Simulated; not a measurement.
# LaSb: one cell under several functionals, part 2 of 2

Aim: hold the geometry of LaSb and change the functional (LDA, PBEsol, r²SCAN), with LAPW and PAW, to see how pressure and electronic structure move. Some runs scale the volume too.

Several functionals; a cell built from a prototype (rocksalt type), not taken from measurement. Earlier steps stand in the parts before.

## (7) PBEsol, PAW

The input, input.yaml:

```yaml
crystal:
  lattice:
    - [0.0, 3.2752832364, 3.2752832364]
    - [3.2752832364, 0.0, 3.2752832364]
    - [3.2752832364, 3.2752832364, 0.0]
  atoms:
    - { symbol: La, position: [0.0, 0.0, 0.0] }
    - { symbol: Sb, position: [0.5, 0.5, 0.5] }
kpoints:
  mp_grid: { grid: [11, 11, 11] }
  band_path:
    path:
      - [0.0, 0.0, 0.0]
      - [0.5, 0.0, 0.5]
      - [0.625, 0.25, 0.625]
      - [0.375, 0.375, 0.75]
      - [0.0, 0.0, 0.0]
      - [0.5, 0.5, 0.5]
      - [0.5, 0.25, 0.75]
      - [0.5, 0.0, 0.5]
    npoints: 5
scf:
  occupations: { method: fermi_dirac, width: 0.03 }
hamiltonian:
  xc: pbesol
  pseudopotentials: { kind: paw }
output:
  forces: true
  stress: true
  eigenvalues: true
  efg: { contact_densities: true }
```

Started as:

```console
$ dft run input.yaml --threads 1 --pin off --max-ram 2048MiB --backend cpu --events-out ev --progress --plain --runs-dir out
```

Standard output (excerpt; [...] marks lines left out):

```text
Sb, La: output.efg is read without spin–orbit coupling, which moves field gradients at and beside such atoms by some per cent and up to a factor of two; PAW files take it under magnetization.noncollinear and magnetization.spin_orbit
[...]
Pseudopotentials: kind: paw
Pseudopotential: La, paw, valence charge 11, recommended cutoff 420 eV (normal)
Pseudopotential: Sb, paw, valence charge 15, recommended cutoff 420 eV (normal)
Functional definition: PBEsol
[...]
Crystal: 2 atoms, lattice volume = 70.271 Å³
Basis set: ecut = 420 eV, 1363 PW (Γ), exchange–correlation on 64×64×64 points (8 copies of the dense FFT grid, shifted against one another)
Bands: 17, of which v1, the nominal top of the filled ones, is band 13 counted from 1 (12 counted from 0)
Symmetry: 48 space group operations
Space group: Fm-3m (ITA 225), of the structure as read, at distance tolerance 4.1e-5 Å
k-points: 56 of 1331
[...]
  atom   1  La    -0.00000000     0.00000000    -0.00000000
  atom   2  Sb     0.00000000    -0.00000000    -0.00000000
[...]
--- Stress (GPa, compression-positive) ---
       -2.358368       0.000000      -0.000000
        0.000000      -2.358368      -0.000000
       -0.000000       0.000000      -2.358368
  P = ⅓ Tr σ = -2.3584 GPa (-23.584 kbar)
--- PAW observables at the nuclei: V_zz in 10²¹ V/m², potentials from the cell's mean, atoms counted from 1 ---
  atom   1  La V_zz =    -0.000000   η = 0.0000   by run symmetry: forbidden
            electrostatic potential = -9874.223926 V   contact ρ = 2244019.136584 e/Å³
  atom   2  Sb V_zz =    +0.000000   η = 0.0000   by run symmetry: forbidden
            electrostatic potential = -8410.575654 V   contact ρ = 1348132.323807 e/Å³
--- Band table (eV; the first three rows and the last of 56) ---
  k-point 0: bands = ["-23.4110", "-18.4198", "-18.4198", "-18.3932", "-18.3932", "-18.3932", "-7.0024", "-7.0024", "-7.0024", "0.2715", "9.3549", "9.3549", "9.3549", "10.4310", "10.4310", "10.4310", "11.0044"]
[...]
```

It took 7.2 s on 1 thread of Arm Neoverse V2, shared host; peak memory 0.45 GiB.

This run gives: pressure -2.36 GPa; no gap.

## (8) r²SCAN, LAPW

Changes to input.yaml since step 7:

```diff
@@ -24,4 +24,4 @@
 hamiltonian:
-  xc: pbesol
-  pseudopotentials: { kind: paw }
+  xc: r2scan
+  pseudopotentials: { kind: all_electron, lapw: { basis_error: 0.0005 } }
 output:
@@ -30,2 +30 @@
   eigenvalues: true
-  efg: { contact_densities: true }
```

Started as:

```console
$ dft run input.yaml --threads 1 --pin off --max-ram 2048MiB --backend cpu --events-out ev --progress --plain --runs-dir out
```

Standard output (excerpt; [...] marks lines left out):

```text
LAPW: plane waves up to 6.722 Å⁻¹, error target 5.0e-4 eV per atom; small_component_spin mean_spin; Sb in spheres of 1.669 Å, 23 of its electrons in bands, Dirac shells []; La in spheres of 1.606 Å, 29 of its electrons in bands, Dirac shells []
[...]
[... 3 set-up lines as earlier in the session ...]
Functional definition: r2SCAN
[...]
Crystal: 2 atoms, lattice volume = 70.271 Å³
Basis set: ecut = 172.16281480506657 eV, 339 PW (Γ), exchange–correlation at level 3
Bands: 32, of which v1, the nominal top of the filled ones, is band 26 counted from 1 (25 counted from 0)
[... 2 set-up lines as earlier in the session ...]
k-points: 56 of 1331
[...]
the basis was enlarged: its passes take 1.3 MiB over the memory plan, 1 of 1 planned eigensolver slots
[...]
SCF iter   7: F=-407532.501996 eV  HF=-407532.501996 eV  |F-HF|=8.63e-8  |Δ(HF+E_count)|=   2.00e-6  Δρ=4.40e-6  dr2=1.26e-8  dr2_τ=9.43e-10  ethr=3.78e-10  ⟨swp⟩=3.0  Hψ=6220  notcnv=0
[...]
NSCF: frozen V_eff on 36 k-points
SCF converged after 7 iterations
Free energy (F): -407532.501996 eV
[...]
E sigma→0 (E₀):  -407532.501794 eV
Entropy (-TS):   -0.000404 eV (-0.202 meV/atom)
Fermi energy:    12.055601 eV
[...]
--- Forces (eV/Å), atoms counted from 1 ---
  atom   1  La     0.00000000    -0.00000000    -0.00000000
  atom   2  Sb     0.00000000    -0.00000000     0.00000000
[...]
--- Stress (GPa, compression-positive) ---
        0.343296      -0.000000      -0.000000
       -0.000000       0.343296       0.000000
       -0.000000       0.000000       0.343296
  P = ⅓ Tr σ = 0.3433 GPa (3.433 kbar)
--- Band table (eV; the first three rows and the last of 56) ---
[...]
```

Run time: 21 s. Hardware: 1 thread of Arm Neoverse V2, shared host; peak memory 0.47 GiB.

In short: pressure 0.34 GPa; no gap.

## (9) r²SCAN, PAW

Changes to input.yaml since step 8:

```diff
@@ -25,3 +25,3 @@
   xc: r2scan
-  pseudopotentials: { kind: all_electron, lapw: { basis_error: 0.0005 } }
+  pseudopotentials: { kind: paw }
 output:
@@ -30 +30,6 @@
   eigenvalues: true
+  efg: { contact_densities: true }
+  write_density: true
+  write_potential: true
+  elf: true
+  volumetric_format: npy
```

Started as:

```console
$ dft run input.yaml --threads 1 --pin off --max-ram 2048MiB --backend cpu --events-out ev --progress --plain --runs-dir out
```

Standard output (excerpt; [...] marks lines left out):

```text
Sb, La: output.efg is read without spin–orbit coupling, which moves field gradients at and beside such atoms by some per cent and up to a factor of two; PAW files take it under magnetization.noncollinear and magnetization.spin_orbit
[...]
[... 1 set-up line as earlier in the session ...]
Pseudopotential: La, paw, valence charge 11, recommended cutoff 500 eV (meta_gga)
Pseudopotential: Sb, paw, valence charge 15, recommended cutoff 500 eV (meta_gga)
[... 1 set-up line as earlier in the session ...]
[...]
Crystal: 2 atoms, lattice volume = 70.271 Å³
Basis set: ecut = 500 eV, 1807 PW (Γ), exchange–correlation on 144×144×144 points (64 copies of the dense FFT grid, shifted against one another)
Bands: 17, of which v1, the nominal top of the filled ones, is band 13 counted from 1 (12 counted from 0)
[... 2 set-up lines as earlier in the session ...]
[...]
  atom   1  La    -0.00000000     0.00000000     0.00000000
  atom   2  Sb     0.00000000    -0.00000000     0.00000000
[...]
--- Stress (GPa, compression-positive) ---
        0.326639       0.000000      -0.000000
        0.000000       0.326639       0.000000
       -0.000000       0.000000       0.326639
  P = ⅓ Tr σ = 0.3266 GPa (3.266 kbar)
--- PAW observables at the nuclei: V_zz in 10²¹ V/m², potentials from the cell's mean, atoms counted from 1 ---
  atom   1  La V_zz =    +0.000000   η = 0.0000   by run symmetry: forbidden
            electrostatic potential = -9873.238239 V   contact ρ = 2245795.497785 e/Å³
  atom   2  Sb V_zz =    -0.000000   η = 0.0000   by run symmetry: forbidden
            electrostatic potential = -8411.233489 V   contact ρ = 1349209.373407 e/Å³
--- Band table (eV; the first three rows and the last of 56) ---
  k-point 0: bands = ["-24.4637", "-18.9963", "-18.9963", "-18.9671", "-18.9671", "-18.9671", "-7.6444", "-7.6444", "-7.6444", "0.0504", "9.4398", "9.4398", "9.4398", "10.7897", "10.7897", "10.7897", "11.3699"]
[...]
```

Wall time 16 s (1 thread of Arm Neoverse V2, shared host); peak memory 0.63 GiB.

Read from it: pressure 0.33 GPa; no gap.

## (10) r²SCAN, LAPW, volume × 0.96

The input, input.yaml:

```yaml
crystal:
  lattice:
    - [0.0, 3.2310172258, 3.2310172258]
    - [3.2310172258, 0.0, 3.2310172258]
    - [3.2310172258, 3.2310172258, 0.0]
  atoms:
    - { symbol: La, position: [0.0, 0.0, 0.0] }
    - { symbol: Sb, position: [0.5, 0.5, 0.5] }
kpoints:
  mp_grid: { grid: [11, 11, 11] }
scf:
  occupations: { method: fermi_dirac, width: 0.03 }
hamiltonian:
  xc: r2scan
  pseudopotentials: { kind: all_electron, lapw: { basis_error: 0.0005 } }
output:
  forces: true
  stress: true
  eigenvalues: true
```

Started as:

```console
$ dft run input.yaml --threads 1 --pin off --max-ram 2048MiB --backend cpu --events-out ev --progress --plain --runs-dir out
```

Standard output (excerpt; [...] marks lines left out):

```text
LAPW: plane waves up to 6.829 Å⁻¹, error target 5.0e-4 eV per atom; small_component_spin mean_spin; Sb in spheres of 1.650 Å, 23 of its electrons in bands, Dirac shells []; La in spheres of 1.581 Å, 29 of its electrons in bands, Dirac shells []
[...]
[... 4 set-up lines as earlier in the session ...]
[...]
Crystal: 2 atoms, lattice volume = 67.460 Å³
Basis set: ecut = 177.70374543723264 eV, 339 PW (Γ), exchange–correlation at level 3
Bands: 32, of which v1, the nominal top of the filled ones, is band 26 counted from 1 (25 counted from 0)
[... 2 set-up lines as earlier in the session ...]
k-points: 56 of 1331
[...]
the basis was enlarged: its passes take 1.4 MiB over the memory plan, 1 of 1 planned eigensolver slots
[...]
SCF iter   7: F=-407532.474810 eV  HF=-407532.474810 eV  |F-HF|=6.93e-8  |Δ(HF+E_count)|=   2.13e-6  Δρ=4.33e-6  dr2=1.50e-8  dr2_τ=1.55e-9  ethr=4.11e-10  ⟨swp⟩=3.0  Hψ=6222  notcnv=0
[...]
SCF converged after 7 iterations
Free energy (F): -407532.474810 eV
[...]
E sigma→0 (E₀):  -407532.474576 eV
Entropy (-TS):   -0.000468 eV (-0.234 meV/atom)
Fermi energy:    12.658954 eV
[...]
--- Forces (eV/Å), atoms counted from 1 ---
  atom   1  La    -0.00000000    -0.00000000    -0.00000000
  atom   2  Sb     0.00000000    -0.00000000    -0.00000000
[...]
--- Stress (GPa, compression-positive) ---
        2.841958       0.000000      -0.000000
        0.000000       2.841958       0.000000
       -0.000000       0.000000       2.841958
  P = ⅓ Tr σ = 2.8420 GPa (28.420 kbar)
--- Band table (eV; the first three rows and the last of 56) ---
[...]
```

Run time: 18 s. Hardware: 1 thread of Arm Neoverse V2, shared host; peak memory 0.47 GiB.

Result: pressure 2.84 GPa; no gap.

## (11) r²SCAN, PAW, volume × 0.96

Changes to input.yaml since step 10:

```diff
@@ -14,3 +14,3 @@
   xc: r2scan
-  pseudopotentials: { kind: all_electron, lapw: { basis_error: 0.0005 } }
+  pseudopotentials: { kind: paw }
 output:
@@ -19 +19,2 @@
   eigenvalues: true
+  efg: { contact_densities: true }
```

Started as:

```console
$ dft run input.yaml --threads 1 --pin off --max-ram 2048MiB --backend cpu --events-out ev --progress --plain --runs-dir out
```

Standard output (excerpt; [...] marks lines left out):

```text
Sb, La: output.efg is read without spin–orbit coupling, which moves field gradients at and beside such atoms by some per cent and up to a factor of two; PAW files take it under magnetization.noncollinear and magnetization.spin_orbit
[...]
[... 4 set-up lines as earlier in the session ...]
[...]
Crystal: 2 atoms, lattice volume = 67.460 Å³
Basis set: ecut = 500 eV, 1687 PW (Γ), exchange–correlation on 144×144×144 points (64 copies of the dense FFT grid, shifted against one another)
Bands: 17, of which v1, the nominal top of the filled ones, is band 13 counted from 1 (12 counted from 0)
[... 2 set-up lines as earlier in the session ...]
[...]
  atom   1  La    -0.00000000     0.00000000     0.00000000
  atom   2  Sb     0.00000000    -0.00000000    -0.00000000
[...]
--- Stress (GPa, compression-positive) ---
        2.821900       0.000000      -0.000000
        0.000000       2.821900       0.000000
       -0.000000       0.000000       2.821900
  P = ⅓ Tr σ = 2.8219 GPa (28.219 kbar)
--- PAW observables at the nuclei: V_zz in 10²¹ V/m², potentials from the cell's mean, atoms counted from 1 ---
  atom   1  La V_zz =    -0.000000   η = 0.0000   by run symmetry: forbidden
            electrostatic potential = -9874.069830 V   contact ρ = 2245796.208922 e/Å³
  atom   2  Sb V_zz =    -0.000000   η = 0.0000   by run symmetry: forbidden
            electrostatic potential = -8411.859097 V   contact ρ = 1349210.181970 e/Å³
--- Band table (eV; the first three rows and the last of 56) ---
  k-point 0: bands = ["-23.8116", "-18.5157", "-18.5157", "-18.4832", "-18.4832", "-18.4832", "-7.0058", "-7.0058", "-7.0058", "0.4447", "9.9715", "9.9715", "9.9715", "11.2923", "11.2923", "11.2923", "11.9293"]
[...]
```

It took 12 s on 1 thread of Arm Neoverse V2, shared host; peak memory 0.62 GiB.

This run gives: pressure 2.82 GPa; no gap.

## (12) Comparison

| run | pressure (GPa) | SCF cycles, all passes |
| --- | --- | --- |
| LDA, LAPW | -3.64 | 7 |
| LDA, PAW | -3.66 | 6 |
| LDA, LAPW, volume × 0.96 | -1.61 | 7 |
| LDA, PAW, volume × 0.96 | -1.64 | 7 |
| PBEsol, LAPW | -2.34 | 7 |
| PBEsol, PAW | -2.36 | 6 |
| r²SCAN, LAPW | 0.34 | 7 |
| r²SCAN, PAW | 0.33 | 6 |
| r²SCAN, LAPW, volume × 0.96 | 2.84 | 7 |
| r²SCAN, PAW, volume × 0.96 | 2.82 | 6 |

## (13) Summary of results

This closing draws on all 2 parts.

| quantity | value |
| --- | --- |
| pressure, LDA (LAPW) | -3.64 GPa |
| pressure, PBEsol (LAPW) | -2.34 GPa |
| pressure, r²SCAN (LAPW) | 0.34 GPa |
| pressure, LDA, LAPW, volume × 0.96 | -1.61 GPa |
| pressure, r²SCAN, LAPW, volume × 0.96 | 2.84 GPa |

In words: LAPW pressures run LDA (-3.6 GPa) < PBEsol (-2.3 GPa) < r²SCAN (0.3 GPa); a lower pressure means a smaller equilibrium volume. A straight line through the two r²SCAN volumes puts zero pressure near 35.33 Å³/atom. Over the pairs set side by side here (LDA, LDA, PBEsol, r²SCAN, r²SCAN), PAW stays within 0.03 GPa of LAPW. Spin-orbit coupling is left out, though the cell holds La; in elements this heavy it can shift bands and gaps by tenths of an eV.
